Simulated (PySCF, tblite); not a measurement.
# C₅H₁₀N₂: deprotonation

What do calculations give for the deprotonation of C₅H₁₀N₂ (`C=C/C(C)=N\NC`)?

Programs: tblite 0.8.0 and PySCF 2.14.0, with routines of our own; each step states its level. All values are computed. Atoms count from 0.

## Step 1: The system as given

17 atoms, charge 0, multiplicity 1; geometry from: start built from the parent or by distance geometry.

## Step 2: Optimising the geometry with GFN2-xTB

Job settings and geometry (Å):

```
{"job": {"kind": "relax", "xc": "GFN2-xTB", "basis": "xTB"}, "charge": 0, "multiplicity": 1}
C     -2.022400     1.780800    -0.027900
C     -0.890000     1.202200     0.262800
C     -0.584000    -0.270300     0.067800
C     -1.782200    -1.180300    -0.150000
N      0.573700    -0.816300     0.054000
N      1.665200    -0.005800     0.127800
C      2.956100    -0.666300     0.033300
H     -2.166000     2.855100     0.178600
H     -2.860900     1.252800    -0.478800
H     -0.088500     1.766700     0.743100
H     -1.474800    -2.238700     0.002600
H     -2.179400    -1.087100    -1.144400
H     -2.577500    -0.972900     0.614400
H      1.608900     0.864700    -0.393600
H      3.731700     0.077500     0.251900
H      3.074300    -1.066400    -0.945600
H      3.001700    -1.471800     0.784300
```

The run is started by

```bash
$ OMP_NUM_THREADS=1 python redox_run.py task.json out
```

This one command runs all jobs of the session in turn.

Log:

```text
step      E/eV     max force
  0    -586.93250    2.602
  1    -587.03242    1.961
  2    -587.07746    0.442
  3    -587.09561    0.293
  4    -587.10649    0.348
  5    -587.11177    0.247
  6    -587.11723    0.191
  7    -587.12175    0.164
  8    -587.12489    0.148
  9    -587.12748    0.128
 10    -587.13044    0.150
 11    -587.13359    0.146
 12    -587.13658    0.143
 13    -587.13941    0.150
 14    -587.14278    0.174
 15    -587.14700    0.202
 16    -587.15091    0.170
 17    -587.15362    0.101
 18    -587.15579    0.099
 19    -587.15839    0.149
 20    -587.16168    0.181
 21    -587.16510    0.154
 22    -587.16788    0.117
 23    -587.17000    0.101
 24    -587.17195    0.115
 25    -587.17376    0.107
 26    -587.17506    0.116
 27    -587.17618    0.110
 28    -587.17742    0.094
 29    -587.17998    0.107
 30    -587.18146    0.109
 31    -587.18386    0.120
 32    -587.18617    0.132
 33    -587.18927    0.141
 34    -587.19196    0.132
 35    -587.19387    0.088
 36    -587.19515    0.086
 37    -587.19604    0.075
 38    -587.19667    0.062
 39    -587.19720    0.052
 40    -587.19770    0.057
 41    -587.19821    0.049
 42    -587.19877    0.076
 43    -587.19933    0.066
 44    -587.19984    0.050
 45    -587.20025    0.047
 46    -587.20074    0.069
 47    -587.20124    0.074
 48    -587.20170    0.051
 49    -587.20206    0.050
 50    -587.20242    0.059
 51    -587.20299    0.098
 52    -587.20392    0.123
 53    -587.20514    0.110
 54    -587.20637    0.088
 55    -587.20751    0.084
 56    -587.20860    0.173
 57    -587.21004    0.153
 58    -587.21203    0.108
 59    -587.21321    0.076
 60    -587.21404    0.076
 61    -587.21470    0.067
 62    -587.21528    0.065
 63    -587.21578    0.049
 64    -587.21603    0.043
 65    -587.21622    0.031
 66    -587.21637    0.035
 67    -587.21653    0.026
 68    -587.21665    0.032
 69    -587.21673    0.028
 70    -587.21679    0.017
 71    -587.21685    0.021
 72    -587.21691    0.026
 73    -587.21700    0.027
 74    -587.21710    0.021
 75    -587.21720    0.026
 76    -587.21729    0.021
 77    -587.21738    0.020
 78    -587.21747    0.024
 79    -587.21758    0.025
 80    -587.21771    0.027
 81    -587.21784    0.026
 82    -587.21795    0.025
 83    -587.21804    0.022
 84    -587.21811    0.023
 85    -587.21818    0.024
 86    -587.21825    0.025
 87    -587.21832    0.021
 88    -587.21837    0.016
 89    -587.21840    0.010
 90    -587.21842    0.009
```

Along the way: (not every step is listed)

```tsv
step	energy from step 0 (eV)	largest force (eV/Å)
0	0.0000	2.6020
1	-0.0999	1.9608
2	-0.1450	0.4421
3	-0.1631	0.2935
4	-0.1740	0.3485
5	-0.1793	0.2471
6	-0.1847	0.1908
7	-0.1893	0.1641
8	-0.1924	0.1480
15	-0.2145	0.2022
22	-0.2354	0.1174
29	-0.2475	0.1074
36	-0.2627	0.0859
43	-0.2668	0.0657
50	-0.2699	0.0587
57	-0.2775	0.1535
64	-0.2835	0.0434
71	-0.2844	0.0207
78	-0.2850	0.0238
85	-0.2857	0.0239
86	-0.2858	0.0246
87	-0.2858	0.0210
88	-0.2859	0.0156
89	-0.2859	0.0105
90	-0.2859	0.0094
```

Close pairs (by a distance rule), those that changed most:

```tsv
bond	before (Å)	after (Å)	change (Å)
C1–C2	1.517	1.453	-0.063
C3–H12	1.122	1.089	-0.033
C6–H15	1.064	1.097	+0.033
N4–N5	1.362	1.330	-0.031
C3–H10	1.113	1.086	-0.027
C0–C1	1.304	1.331	+0.027
C0–H7	1.103	1.077	-0.026
C2–C3	1.520	1.502	-0.018
```

The final coordinates are the input of the step that follows.

## Step 3: Infrared spectrum with GFN2-xTB

Job settings and geometry (Å):

```
{"job": {"kind": "ir", "xc": "GFN2-xTB", "basis": "xTB"}, "charge": 0, "multiplicity": 1}
C     -2.125989     1.751946    -0.057789
C     -0.902295     1.233599     0.018196
C     -0.590327    -0.185614     0.032712
C     -1.718475    -1.172075    -0.070965
N      0.579605    -0.705074     0.123469
N      1.706118    -0.021611     0.305090
C      2.928803    -0.726829     0.019989
H     -2.284670     2.817412    -0.069130
H     -3.009510     1.140377    -0.107185
H     -0.061530     1.916296     0.073297
H     -1.314149    -2.179271    -0.046716
H     -2.266498    -1.029563    -1.000979
H     -2.411527    -1.046086     0.759519
H      1.729420     0.980829     0.128763
H      3.727280    -0.328802     0.646476
H      3.229402    -0.645025    -1.031712
H      2.770346    -1.776448     0.257145
```

Log:

```text
mode    cm-1     km/mol
  1      75.5      0.53
  2     117.8      7.65
  3     128.2      1.57
  4     175.0      1.77
  5     202.8      0.71
  6     269.8      5.47
  7     295.1      4.59
  8     356.5     24.99
  9     407.5      2.77
 10     444.3      4.11
 11     578.5    124.74
 12     621.4     28.05
 13     677.2      0.65
 14     825.0     15.91
 15     872.2     11.32
 16     963.0     14.67
 17     993.7     17.09
 18    1023.3     14.17
 19    1027.2      7.70
 20    1058.8     32.97
 21    1097.0     23.84
 22    1148.1      0.75
 23    1231.2    176.28
 24    1281.4     37.18
 25    1325.7     49.14
 26    1373.0     21.88
 27    1390.0     20.00
 28    1401.9      6.58
 29    1414.6      0.82
 30    1468.1     11.15
 31    1478.7      5.06
 32    1482.1      0.94
 33    1484.7      3.74
 34    1635.0     93.82
 35    1663.6     23.99
 36    2905.5     84.77
 37    2999.4     43.97
 38    3004.2     33.29
 39    3015.2     20.42
 40    3030.3     49.55
 41    3045.2      9.62
 42    3064.6     17.84
 43    3104.0     27.02
 44    3135.8     40.29
 45    3261.8     27.08
ZPE 374.154  H(298)-E 399.888  G(298)-E 288.143 kJ/mol  S 374.80 J/(mol K)
```

The strongest bands and the atoms that carry them (share of the mass-weighted mode):

```tsv
cm⁻¹	km/mol	atoms
578	124.7	H13 57 %, N4 17 %
1231	176.3	H13 28 %, N4 18 %, N5 17 %, C2 11 %
1326	49.1	H9 51 %, N5 10 %
1635	93.8	C2 32 %, C1 24 %, N4 21 %, C0 16 %
2906	84.8	H15 92 %
2999	44.0	H14 92 %
3030	49.5	H9 91 %
3136	40.3	H8 78 %, H7 12 %
```

## Step 4: Single point (C₅H₁₀N₂): B3LYP-D3(BJ)/ma-def2-SVP

Geometry: GFN2-xTB.

Settings changed since step 3:

```diff
@@ -1,2 +1,2 @@
-{"job": {"kind": "ir", "xc": "GFN2-xTB", "basis": "xTB"}, "charge": 0, "multiplicity": 1}
+{"job": {"kind": "sp", "xc": "B3LYP", "basis": "ma-def2-SVP", "d3": "d3bj", "grid": 2}, "charge": 0, "multiplicity": 1}
 C     -2.125989     1.751946    -0.057789
```

Log:

```text
coarse grid: 13760 points
cycle   1  E = -305.6988399163  dE =  7.984e-01  |g| = 4.237e-01  |ddm| = 6.654e+00
cycle   2  E = -305.6860885975  dE =  1.275e-02  |g| = 4.815e-01  |ddm| = 2.503e+00
cycle   3  E = -305.7471143812  dE = -6.103e-02  |g| = 1.181e-01  |ddm| = 1.263e+00
cycle   4  E = -305.7499603021  dE = -2.846e-03  |g| = 5.756e-02  |ddm| = 3.903e-01
cycle   5  E = -305.7507522682  dE = -7.920e-04  |g| = 1.101e-02  |ddm| = 1.034e-01
cycle   6  E = -305.7507722421  dE = -1.997e-05  |g| = 4.908e-03  |ddm| = 2.831e-02
cycle   7  E = -305.7507775685  dE = -5.326e-06  |g| = 5.669e-04  |ddm| = 1.314e-02
final grid: 131744 points
cycle   8  E = -305.8029590190  dE = -4.813e-05  |g| = 5.813e-03  |ddm| = 1.182e-01
cycle   9  E = -305.8029546081  dE =  4.411e-06  |g| = 7.208e-03  |ddm| = 2.739e-02
cycle  10  E = -305.8029674341  dE = -1.283e-05  |g| = 1.895e-03  |ddm| = 1.704e-02
cycle  11  E = -305.8029683426  dE = -9.085e-07  |g| = 2.517e-04  |ddm| = 3.979e-03
cycle  12  E = -305.8029683573  dE = -1.476e-08  |g| = 7.578e-05  |ddm| = 6.665e-04
cycle  13  E = -305.8029683585  dE = -1.155e-09  |g| = 3.584e-05  |ddm| = 1.344e-04
converged SCF energy = -305.8029683585
```

Wall time 23 s (1 thread of AMD EPYC, shared host); peak memory 0.61 GiB.

## Step 5: Relaxing the molecule with GFN2-xTB

This step treats C₅H₉N₂−, `C=C/C(C)=N\[N-]C`.

Job settings and geometry (Å):

```
{"job": {"kind": "relax", "xc": "GFN2-xTB", "basis": "xTB"}, "charge": -1, "multiplicity": 1}
C     -2.109700     1.745800    -0.063100
C     -0.913000     1.242300    -0.004800
C     -0.572900    -0.193200     0.035900
C     -1.721000    -1.157500    -0.091600
N      0.576400    -0.708900     0.134800
N      1.695100    -0.023300     0.296300
C      2.929200    -0.721000     0.009000
H     -2.273200     2.826400    -0.064100
H     -3.000500     1.133500    -0.108400
H     -0.070900     1.913600     0.078600
H     -1.321100    -2.183200    -0.053600
H     -2.275000    -1.036300    -1.001100
H     -2.422700    -1.043700     0.776100
H      3.734700    -0.330700     0.637600
H      3.221900    -0.628100    -1.031200
H      2.764000    -1.774500     0.278100
```

Log:

```text
step      E/eV     max force
  0    -577.78733    3.517
  1    -577.99501    2.152
  2    -578.08402    0.734
  3    -578.10661    0.457
  4    -578.12407    0.424
  5    -578.13492    0.332
  6    -578.13960    0.168
  7    -578.14353    0.177
  8    -578.14635    0.190
  9    -578.14949    0.172
 10    -578.15248    0.163
 11    -578.15530    0.180
 12    -578.15794    0.182
 13    -578.16066    0.143
 14    -578.16332    0.138
 15    -578.16566    0.115
 16    -578.16752    0.123
 17    -578.16894    0.099
 18    -578.17004    0.104
 19    -578.17087    0.085
 20    -578.17150    0.074
 21    -578.17208    0.063
 22    -578.17275    0.071
 23    -578.17348    0.074
 24    -578.17423    0.064
 25    -578.17498    0.076
 26    -578.17575    0.065
 27    -578.17646    0.067
 28    -578.17693    0.053
 29    -578.17719    0.034
 30    -578.17738    0.030
 31    -578.17755    0.035
 32    -578.17773    0.036
 33    -578.17792    0.033
 34    -578.17813    0.043
 35    -578.17836    0.038
 36    -578.17857    0.037
 37    -578.17870    0.028
 38    -578.17878    0.022
 39    -578.17885    0.021
 40    -578.17893    0.023
 41    -578.17903    0.023
 42    -578.17915    0.029
 43    -578.17931    0.031
 44    -578.17953    0.043
 45    -578.17979    0.047
 46    -578.18006    0.042
 47    -578.18031    0.036
 48    -578.18050    0.031
 49    -578.18063    0.025
 50    -578.18072    0.022
 51    -578.18079    0.018
 52    -578.18084    0.018
 53    -578.18090    0.018
 54    -578.18095    0.022
 55    -578.18101    0.025
 56    -578.18109    0.024
 57    -578.18120    0.023
 58    -578.18134    0.026
 59    -578.18152    0.032
 60    -578.18170    0.034
 61    -578.18188    0.040
 62    -578.18202    0.027
 63    -578.18211    0.025
 64    -578.18217    0.024
 65    -578.18224    0.022
 66    -578.18229    0.019
 67    -578.18234    0.017
 68    -578.18242    0.020
 69    -578.18249    0.018
 70    -578.18256    0.022
 71    -578.18262    0.022
 72    -578.18267    0.020
 73    -578.18273    0.015
 74    -578.18279    0.016
 75    -578.18284    0.016
 76    -578.18288    0.017
 77    -578.18291    0.017
 78    -578.18297    0.019
 79    -578.18307    0.026
 80    -578.18321    0.027
 81    -578.18336    0.035
 82    -578.18354    0.039
 83    -578.18356    0.051
 84    -578.18375    0.025
 85    -578.18379    0.021
 86    -578.18385    0.011
 87    -578.18387    0.008
```

Step by step: (not every step is listed)

```tsv
step	energy from step 0 (eV)	largest force (eV/Å)
0	0.0000	3.5166
1	-0.2077	2.1515
2	-0.2967	0.7343
3	-0.3193	0.4572
4	-0.3367	0.4242
5	-0.3476	0.3319
6	-0.3523	0.1679
7	-0.3562	0.1770
8	-0.3590	0.1896
15	-0.3783	0.1151
22	-0.3854	0.0707
29	-0.3899	0.0338
36	-0.3912	0.0375
43	-0.3920	0.0307
50	-0.3934	0.0219
57	-0.3939	0.0233
64	-0.3948	0.0241
71	-0.3953	0.0218
78	-0.3956	0.0187
82	-0.3962	0.0392
83	-0.3962	0.0507
84	-0.3964	0.0253
85	-0.3965	0.0213
86	-0.3965	0.0112
87	-0.3965	0.0084
```

Distances of close pairs at the start and the end, largest changes first:

```tsv
bond	before (Å)	after (Å)	change (Å)
C1–C2	1.476	1.420	-0.056
C2–N4	1.264	1.319	+0.055
C0–C1	1.300	1.349	+0.049
C3–H12	1.122	1.095	-0.027
C3–H11	1.072	1.094	+0.023
C6–H14	1.085	1.102	+0.017
C3–H10	1.102	1.089	-0.013
C0–H7	1.093	1.082	-0.011
```

The next job starts from the end point, and lists it.

## Step 6: Infrared spectrum with GFN2-xTB

Job settings and geometry (Å):

```
{"job": {"kind": "ir", "xc": "GFN2-xTB", "basis": "xTB"}, "charge": -1, "multiplicity": 1}
C     -2.131150     1.782200    -0.048722
C     -0.907997     1.214274    -0.034178
C     -0.591925    -0.169672    -0.016680
C     -1.704105    -1.193220    -0.018110
N      0.622347    -0.684095     0.000512
N      1.691418     0.083329     0.006744
C      2.885404    -0.724733     0.029099
H     -2.260054     2.856208    -0.061067
H     -3.041421     1.202379    -0.045447
H     -0.034069     1.858061    -0.034887
H     -1.272351    -2.192765    -0.032305
H     -2.349543    -1.077571    -0.894353
H     -2.334804    -1.097753     0.871632
H      3.491400    -0.479398     0.915693
H      3.507876    -0.509594    -0.854205
H      2.670362    -1.806529     0.044867
```

Log:

```text
mode    cm-1     km/mol
  1      97.8      0.11
  2     125.4      1.55
  3     145.3      0.82
  4     160.1      2.96
  5     203.5      5.56
  6     259.2      2.54
  7     272.4      0.28
  8     397.5      9.61
  9     398.1      0.06
 10     447.0      9.28
 11     627.9      3.07
 12     636.4      7.58
 13     689.0     14.33
 14     846.3     11.47
 15     962.4      0.95
 16     983.2      4.93
 17    1004.2      9.47
 18    1026.5      1.59
 19    1041.9      4.07
 20    1063.8      0.12
 21    1106.5     24.04
 22    1263.0      6.54
 23    1284.7    176.75
 24    1356.1    299.58
 25    1376.2     16.29
 26    1382.0     16.18
 27    1445.7     29.99
 28    1486.7      0.82
 29    1495.9    217.74
 30    1500.3      0.27
 31    1511.9      7.91
 32    1533.3    176.48
 33    1606.5    155.86
 34    2796.4    168.50
 35    2798.6    164.90
 36    2849.8    395.30
 37    2903.4    118.47
 38    2932.1     88.25
 39    3010.9     67.29
 40    3018.3     68.72
 41    3034.7    145.95
 42    3066.2    140.78
ZPE 335.833  H(298)-E 361.151  G(298)-E 250.143 kJ/mol  S 372.32 J/(mol K)
```

Which atoms move in the most intense modes:

```tsv
cm⁻¹	km/mol	atoms
1285	176.8	C2 47 %, H9 25 %
1356	299.6	H15 18 %, N5 18 %, N4 17 %, C2 11 %
1496	217.7	N4 22 %, C2 20 %, H11 17 %, H12 16 %
1533	176.5	C2 23 %, H12 22 %, H11 21 %, N4 18 %
1606	155.9	C1 46 %, C0 38 %
2796	168.5	H14 51 %, H13 34 %
2799	164.9	H15 80 %, H13 12 %
2850	395.3	H13 48 %, H14 43 %
```

## Step 7: Single point (C₅H₉N₂−, C=C/C(C)=N\[N-]C): B3LYP-D3(BJ)/ma-def2-SVP

Geometry: GFN2-xTB.

Settings changed since step 6:

```diff
@@ -1,2 +1,2 @@
-{"job": {"kind": "ir", "xc": "GFN2-xTB", "basis": "xTB"}, "charge": -1, "multiplicity": 1}
+{"job": {"kind": "sp", "xc": "B3LYP", "basis": "ma-def2-SVP", "d3": "d3bj", "grid": 2}, "charge": -1, "multiplicity": 1}
 C     -2.131150     1.782200    -0.048722
```

Log:

```text
coarse grid: 13136 points
cycle   1  E = -305.0638002173  dE =  6.706e-01  |g| = 5.372e-01  |ddm| = 7.081e+00
cycle   2  E = -304.9400252791  dE =  1.238e-01  |g| = 8.544e-01  |ddm| = 5.615e+01
cycle   3  E = -305.1445968172  dE = -2.046e-01  |g| = 2.777e-01  |ddm| = 5.112e+01
cycle   4  E = -305.1633589930  dE = -1.876e-02  |g| = 8.158e-02  |ddm| = 2.338e+00
cycle   5  E = -305.1650444085  dE = -1.685e-03  |g| = 2.961e-02  |ddm| = 1.105e+00
cycle   6  E = -305.1652607762  dE = -2.164e-04  |g| = 8.519e-03  |ddm| = 1.378e-01
cycle   7  E = -305.1652771961  dE = -1.642e-05  |g| = 3.815e-03  |ddm| = 3.479e-02
cycle   8  E = -305.1652806983  dE = -3.502e-06  |g| = 5.926e-04  |ddm| = 3.499e-02
final grid: 126376 points
cycle   9  E = -305.2180892438  dE = -3.988e-05  |g| = 5.503e-03  |ddm| = 2.496e-01
cycle  10  E = -305.2180838186  dE =  5.425e-06  |g| = 7.188e-03  |ddm| = 1.488e-01
cycle  11  E = -305.2180973510  dE = -1.353e-05  |g| = 1.237e-03  |ddm| = 7.549e-02
cycle  12  E = -305.2180976827  dE = -3.318e-07  |g| = 1.946e-04  |ddm| = 6.300e-03
cycle  13  E = -305.2180976887  dE = -5.978e-09  |g| = 1.163e-04  |ddm| = 1.643e-03
cycle  14  E = -305.2180976915  dE = -2.791e-09  |g| = 4.211e-05  |ddm| = 8.025e-04
converged SCF energy = -305.2180976915
```

Run time: 21 s. Hardware: 1 thread of AMD EPYC, shared host; peak memory 0.62 GiB.

## Step 8: Single point (C5H10N2): B3LYP-D3(BJ)/ma-def2-SVP in toluene

Geometry: GFN2-xTB.

Job settings and geometry (Å):

```
{"job": {"kind": "sp", "xc": "B3LYP", "basis": "ma-def2-SVP", "d3": "d3bj", "grid": 2, "solvent": "toluene"}, "charge": 0, "multiplicity": 1}
C     -2.125989     1.751946    -0.057789
C     -0.902295     1.233599     0.018196
C     -0.590327    -0.185614     0.032712
C     -1.718475    -1.172075    -0.070965
N      0.579605    -0.705074     0.123469
N      1.706118    -0.021611     0.305090
C      2.928803    -0.726829     0.019989
H     -2.284670     2.817412    -0.069130
H     -3.009510     1.140377    -0.107185
H     -0.061530     1.916296     0.073297
H     -1.314149    -2.179271    -0.046716
H     -2.266498    -1.029563    -1.000979
H     -2.411527    -1.046086     0.759519
H      1.729420     0.980829     0.128763
H      3.727280    -0.328802     0.646476
H      3.229402    -0.645025    -1.031712
H      2.770346    -1.776448     0.257145
```

Log:

```text
final grid: 131744 points
cycle   1  E = -305.8065919846  dE = -1.716e-04  |g| = 1.789e-02  |ddm| = 4.646e-01
cycle   2  E = -305.8064519823  dE =  1.400e-04  |g| = 3.058e-02  |ddm| = 1.371e-01
cycle   3  E = -305.8066720099  dE = -2.200e-04  |g| = 5.148e-03  |ddm| = 7.407e-02
cycle   4  E = -305.8066782943  dE = -6.284e-06  |g| = 1.546e-03  |ddm| = 1.121e-02
cycle   5  E = -305.8066788477  dE = -5.534e-07  |g| = 4.070e-04  |ddm| = 3.076e-03
cycle   6  E = -305.8066788830  dE = -3.529e-08  |g| = 1.013e-04  |ddm| = 6.284e-04
cycle   7  E = -305.8066788853  dE = -2.305e-09  |g| = 3.544e-05  |ddm| = 2.672e-04
converged SCF energy = -305.8066788853
```

It took 21 s on 1 thread of AMD EPYC, shared host; peak memory 0.78 GiB.

## Step 9: Single point (C5H9N2−, C=C/C(C)=N\[N-]C): B3LYP-D3(BJ)/ma-def2-SVP in toluene

Geometry: GFN2-xTB.

Job settings and geometry (Å):

```
{"job": {"kind": "sp", "xc": "B3LYP", "basis": "ma-def2-SVP", "d3": "d3bj", "grid": 2, "solvent": "toluene"}, "charge": -1, "multiplicity": 1}
C     -2.131150     1.782200    -0.048722
C     -0.907997     1.214274    -0.034178
C     -0.591925    -0.169672    -0.016680
C     -1.704105    -1.193220    -0.018110
N      0.622347    -0.684095     0.000512
N      1.691418     0.083329     0.006744
C      2.885404    -0.724733     0.029099
H     -2.260054     2.856208    -0.061067
H     -3.041421     1.202379    -0.045447
H     -0.034069     1.858061    -0.034887
H     -1.272351    -2.192765    -0.032305
H     -2.349543    -1.077571    -0.894353
H     -2.334804    -1.097753     0.871632
H      3.491400    -0.479398     0.915693
H      3.507876    -0.509594    -0.854205
H      2.670362    -1.806529     0.044867
```

Log:

```text
final grid: 126376 points
cycle   1  E = -305.2649194714  dE = -2.480e-04  |g| = 5.097e-02  |ddm| = 3.341e+00
cycle   2  E = -305.2617927764  dE =  3.127e-03  |g| = 1.180e-01  |ddm| = 1.047e+00
cycle   3  E = -305.2656516700  dE = -3.859e-03  |g| = 1.554e-02  |ddm| = 7.975e-01
cycle   4  E = -305.2657158106  dE = -6.414e-05  |g| = 3.573e-03  |ddm| = 3.651e-02
cycle   5  E = -305.2657185208  dE = -2.710e-06  |g| = 1.299e-03  |ddm| = 1.260e-02
cycle   6  E = -305.2657189512  dE = -4.304e-07  |g| = 2.628e-04  |ddm| = 5.579e-03
cycle   7  E = -305.2657189645  dE = -1.336e-08  |g| = 1.449e-04  |ddm| = 1.049e-03
cycle   8  E = -305.2657189695  dE = -5.000e-09  |g| = 2.860e-05  |ddm| = 7.052e-04
converged SCF energy = -305.2657189695
```

It took 21 s on 1 thread of AMD EPYC, shared host; peak memory 0.76 GiB.

## Step 10: Single point (C₅H₁₀N₂): B3LYP-D3(BJ)/ma-def2-SVP in tetrahydrofuran

Geometry: GFN2-xTB.

Job settings and geometry (Å):

```
{"job": {"kind": "sp", "xc": "B3LYP", "basis": "ma-def2-SVP", "d3": "d3bj", "grid": 2, "solvent": "tetrahydrofuran"}, "charge": 0, "multiplicity": 1}
C     -2.125989     1.751946    -0.057789
C     -0.902295     1.233599     0.018196
C     -0.590327    -0.185614     0.032712
C     -1.718475    -1.172075    -0.070965
N      0.579605    -0.705074     0.123469
N      1.706118    -0.021611     0.305090
C      2.928803    -0.726829     0.019989
H     -2.284670     2.817412    -0.069130
H     -3.009510     1.140377    -0.107185
H     -0.061530     1.916296     0.073297
H     -1.314149    -2.179271    -0.046716
H     -2.266498    -1.029563    -1.000979
H     -2.411527    -1.046086     0.759519
H      1.729420     0.980829     0.128763
H      3.727280    -0.328802     0.646476
H      3.229402    -0.645025    -1.031712
H      2.770346    -1.776448     0.257145
```

Log:

```text
final grid: 131744 points
cycle   1  E = -305.8096366211  dE = -6.570e-04  |g| = 2.872e-02  |ddm| = 7.962e-01
cycle   2  E = -305.8093037686  dE =  3.329e-04  |g| = 4.812e-02  |ddm| = 1.598e-01
cycle   3  E = -305.8098408479  dE = -5.371e-04  |g| = 7.534e-03  |ddm| = 9.851e-02
cycle   4  E = -305.8098540261  dE = -1.318e-05  |g| = 2.319e-03  |ddm| = 1.475e-02
cycle   5  E = -305.8098552500  dE = -1.224e-06  |g| = 7.281e-04  |ddm| = 4.632e-03
cycle   6  E = -305.8098553630  dE = -1.130e-07  |g| = 1.868e-04  |ddm| = 1.225e-03
cycle   7  E = -305.8098553713  dE = -8.363e-09  |g| = 5.283e-05  |ddm| = 5.789e-04
converged SCF energy = -305.8098553713
```

It took 21 s on 1 thread of AMD EPYC, shared host; peak memory 0.79 GiB.

(Continued in part 2 of 4.)
